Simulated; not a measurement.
# SiH2SClO2 radical: geometry optimisation

The task: find the minimum of SiH2SClO2 radical nearest to the start.

The runs use an electronic-structure code; UKS r2SCAN-D4/def2-SVP.

## (1) The system as given

SMILES `O[Si](O)([S])Cl`, 7 atoms, charge 0, spin multiplicity 2.

Atoms are counted from 1 here; the program's logs count them from 0.

Bond lengths: O1–Si2 1.666 Å, O1–H6 0.974 Å, Si2–O3 1.656 Å, Si2–S4 2.106 Å, Si2–Cl5 2.093 Å, O3–H7 0.975 Å. Angles: Si2–O1–H6 115.7°, O1–Si2–O3 105.5°, O1–Si2–S4 117.8°, O1–Si2–Cl5 110.3°, O3–Si2–S4 112.6°, O3–Si2–Cl5 111.8°, S4–Si2–Cl5 98.9°, Si2–O3–H7 114.0°.

Coordinates:

```xyz
7

O    -0.71010    0.39315    1.13578
Si    0.01093   -0.04432   -0.30114
O     1.01715   -1.30531    0.07392
S    -1.24225   -0.46694   -1.93990
Cl    1.06357    1.57468   -1.10779
H    -1.35468    1.12098    1.08025
H     1.27657   -1.34022    1.01308
```

## (2) Relaxation

File input.yaml:

```yaml
crystal:
  periodic: [false, false, false]
  atoms:
    - { symbol: O, position_ang: [-0.710098, 0.393147, 1.135781] }
    - { symbol: Si, position_ang: [0.010926, -0.044323, -0.301142] }
    - { symbol: O, position_ang: [1.017152, -1.305314, 0.073919] }
    - { symbol: S, position_ang: [-1.242246, -0.466942, -1.939898] }
    - { symbol: Cl, position_ang: [1.063575, 1.57468, -1.107789] }
    - { symbol: H, position_ang: [-1.35468, 1.120976, 1.080249] }
    - { symbol: H, position_ang: [1.276571, -1.340224, 1.01308] }
magnetization:
  spin_polarized: true
  initial_magnetization: 1
basis:
  gaussian: { orbitals: def2-SVP }
hamiltonian:
  xc: r2scan
  dispersion: d4
output:
  forces: true
relax:
  f_tol: 0.003
  max_steps: 120
```

Launch:

```
$ dft run input.yaml --threads 1 --pin off --max-ram 2560MiB --backend cpu --events-out ev --progress --plain --runs-dir out
```

The log of the run (excerpt; [...] marks lines left out):

```text
Warning: RAYON_NUM_THREADS=1 ignored (pool sized by the plan → 1); use --threads N
[...]
Functional definition: r2SCAN
[...]
998 factors; their error is unknown
[...]
mean field -35348.80181159 eV, -1299.0445062975 hartree, gradient 9.8e-6 eV, S^2 0.754389; 3 other end points of the search recorded, 0 dependent functions left out
[...]
reference -35348.80181975 eV, -1299.0445065972 hartree; 33, 32 occupied and 59, 60 virtual orbitals, 998 factors
relax step   1: F+E_penalty+E_count = -35348.85283426 eV  Δ(F+E_penalty+E_count) = +0.000e0 eV  max|allowed force component| = 4.938e-1 eV/Å  Δτ_max = 0.0000 Å  (83 SCF iters, accepted)
[...]
relax step   7: F+E_penalty+E_count = -35348.86892544 eV  Δ(F+E_penalty+E_count) = -3.473e-5 eV  max|allowed force component| = 7.086e-3 eV/Å  Δτ_max = 0.0057 Å  (44 SCF iters, accepted)
[...]
relax step   8: F+E_penalty+E_count = -35348.86893284 eV  Δ(F+E_penalty+E_count) = -7.399e-6 eV  max|allowed force component| = 2.299e-3 eV/Å  Δτ_max = 0.0013 Å  (40 SCF iters, accepted)
998 factors; their error is unknown
[...]
mean field -35348.81783209 eV, -1299.0450950399 hartree, gradient 9.5e-6 eV, S^2 0.754361; 4 other end points of the search recorded, 0 dependent functions left out
[...]
reference -35348.81784023 eV, -1299.0450953392 hartree; 33, 32 occupied and 59, 60 virtual orbitals, 998 factors
Total energy: -35348.86894099 eV, -1299.0469732573 hartree
Atom 0 at    -0.716405     0.392776     1.110219 Å, force     0.000121     0.000007    -0.000121 eV/Å
Atom 1 at     0.017165    -0.037185    -0.303396 Å, force    -0.001360    -0.001833     0.001399 eV/Å
Atom 2 at     1.006232    -1.290587     0.073213 Å, force    -0.000941     0.000356    -0.002299 eV/Å
Atom 3 at    -1.246827    -0.488380    -1.924640 Å, force     0.000193    -0.000290    -0.000188 eV/Å
Atom 4 at     1.069482     1.573164    -1.083488 Å, force     0.000744     0.001093     0.000098 eV/Å
Atom 5 at    -1.345055     1.124530     1.082912 Å, force     0.000408     0.000372    -0.000390 eV/Å
Atom 6 at     1.276608    -1.342318     0.999381 Å, force     0.000835     0.000295     0.001501 eV/Å
Dipole moment:    -0.138564     0.133587     0.451905 e Å
```

Wall time 2.1 min (1 thread of Arm Neoverse V2, shared host); peak memory 0.25 GiB.

Relaxation path:

```csv
step,energy from step 1 (eV),largest force component (eV/Å)
1,0.0000,0.4938
2,-0.0122,0.2815
3,-0.0152,0.0755
4,-0.0156,0.0350
5,-0.0161,0.0304
6,-0.0161,0.0196
7,-0.0161,0.0071
8,-0.0161,0.0023
```

Bond lengths before and after, largest changes first:

```csv
bond,before (Å),after (Å),change (Å)
Si2–Cl5,2.093,2.076,-0.017
O1–Si2,1.666,1.650,-0.016
Si2–O3,1.656,1.640,-0.016
O3–H7,0.975,0.966,-0.009
O1–H6,0.974,0.965,-0.009
Si2–S4,2.106,2.105,-0.001
```

## (3) What came out

| quantity | value |
| --- | --- |
| energy gained | 0.0161 eV |
| root mean square move | 0.020 Å |
| dipole moment | 2.36 D |

In words: Bond lengths: O1–Si2 1.650 Å, O1–H6 0.965 Å, Si2–O3 1.640 Å, Si2–S4 2.105 Å, Si2–Cl5 2.076 Å, O3–H7 0.966 Å. Angles: Si2–O1–H6 117.6°, O1–Si2–O3 105.7°, O1–Si2–S4 116.7°, O1–Si2–Cl5 110.2°, O3–Si2–S4 112.0°, O3–Si2–Cl5 111.9°, S4–Si2–Cl5 100.4°, Si2–O3–H7 115.4°. No frequencies were computed here.
